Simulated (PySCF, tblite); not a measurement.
**C3H3BBrCl5: geometry, infrared bands and NMR shifts**

Wanted: the infrared bands and NMR shifts of C3H3BBrCl5 (`ClB(Cl)C[C@@H](Br)C(Cl)(Cl)Cl`), by calculation.

The runs use tblite 0.8.0 and PySCF 2.14.0, with density-fitted response routines of our own; the level of theory stands in each step. All values are computed, except where a source is named. Atoms count from 0, in the outputs and in this text.

### 1 Starting geometry

13 atoms, charge 0, multiplicity 1; geometry from: force field or distance geometry start.

Bonds of the start (Å): Cl0–B1 1.85, B1–Cl2 1.83, B1–C3 1.57, C3–C4 1.49, C4–Br5 1.95, C4–C6 1.52, C6–Cl7 1.79, C6–Cl8 1.75, C6–Cl9 1.80, C3–H10 1.12, C3–H11 1.11, C4–H12 1.11.

### 2 Geometry optimisation with GFN2-xTB

Job settings and geometry (Å):

```
{"job": {"kind": "relax", "xc": "GFN2-xTB", "basis": "xTB"}, "charge": 0, "multiplicity": 1}
Cl     1.522400    -2.019200    -1.235700
B      1.814300    -0.352100    -0.498700
Cl     2.378000     0.967600    -1.642300
C      0.905100     0.080100     0.709300
C     -0.527700    -0.324200     0.636200
Br    -1.401200     0.339100     2.246000
C     -1.303500     0.307400    -0.505600
Cl    -1.314700     2.088800    -0.380700
Cl    -0.759300    -0.170600    -2.102800
Cl    -3.001600    -0.279300    -0.336000
H      1.344400    -0.389500     1.622600
H      0.977000     1.184200     0.838400
H     -0.637500    -1.431800     0.631500
```

Run with:

```sh
$ OMP_NUM_THREADS=1 python probes_run.py task.json out
```

The driver reads the jobs from task.json and runs them one after another.

**Question.** This job is followed by: GFN2-xTB harmonic vibrations, gas phase; GIAO PBE0/pcSseg-1 NMR shielding, non-relativistic, gas phase. What will the session give for the following? strongest single infrared mode (GFN2-xTB); zero-point energy (GFN2-xTB); ¹³C shifts against TMS (PBE0/pcSseg-1); ¹H shifts against TMS (PBE0/pcSseg-1); ³⁵Cl shifts against HCl (PBE0/pcSseg-1, means over atoms taken as alike); ¹¹B shifts against BF3·OEt2 (PBE0/pcSseg-1); ⁷⁹Br shifts against HBr (PBE0/pcSseg-1).

As calculated:

| quantity | value |
| --- | --- |
| strongest single infrared mode (GFN2-xTB) | 970 cm⁻¹, 73 km/mol |
| zero-point energy (GFN2-xTB) | 37.1 kcal/mol |
| ¹³C shifts against TMS (PBE0/pcSseg-1) | 128.7, 77.8, 43.3 ppm |
| ¹H shifts against TMS (PBE0/pcSseg-1) | 5.14, 2.77, 2.03 ppm |
| ³⁵Cl shifts against HCl (PBE0/pcSseg-1, means over atoms taken as alike) | 478, 270 ppm |
| ¹¹B shifts against BF3·OEt2 (PBE0/pcSseg-1) | 56.8 ppm |
| ⁷⁹Br shifts against HBr (PBE0/pcSseg-1) | 677 ppm |

In words: Over 63 steps the energy fell by 0.708 eV; of the close pairs, B1–Cl2 changed most, 1.835 to 1.712 Å. No mode is imaginary among the 33: a minimum at this level. The strongest single mode, at 970 cm⁻¹, moves mainly B1. Unscaled tight-binding wavenumbers are off by several per cent, some by more. Its intensities can rank the bands wrongly. C4, C6 stand next to heavy halogen, whose spin-orbit shielding this run leaves out, so the computed shift lies too far downfield, most of all for carbon beside Br or I. H12 (hydrogen on an sp3 CH bonded to Br) lies farthest downfield among hydrogen, at 5.14 ppm; its carbon carries Br, which withdraws density. At PBE0/pcSseg-1: The widest tensor belongs to Br5: span 1611 ppm, with a paramagnetic part of -1175 ppm. Spin-orbit coupling is left out, which matters for shieldings and couplings at and beside the heavy atoms.

Wall time with 13 atoms in the input: PBE0/pcSseg-1 NMR shielding in PySCF, 2.1 min, on one thread of Arm Neoverse N1. Time covers all that its run computed. The hosts were shared with other jobs, which can slow a run.
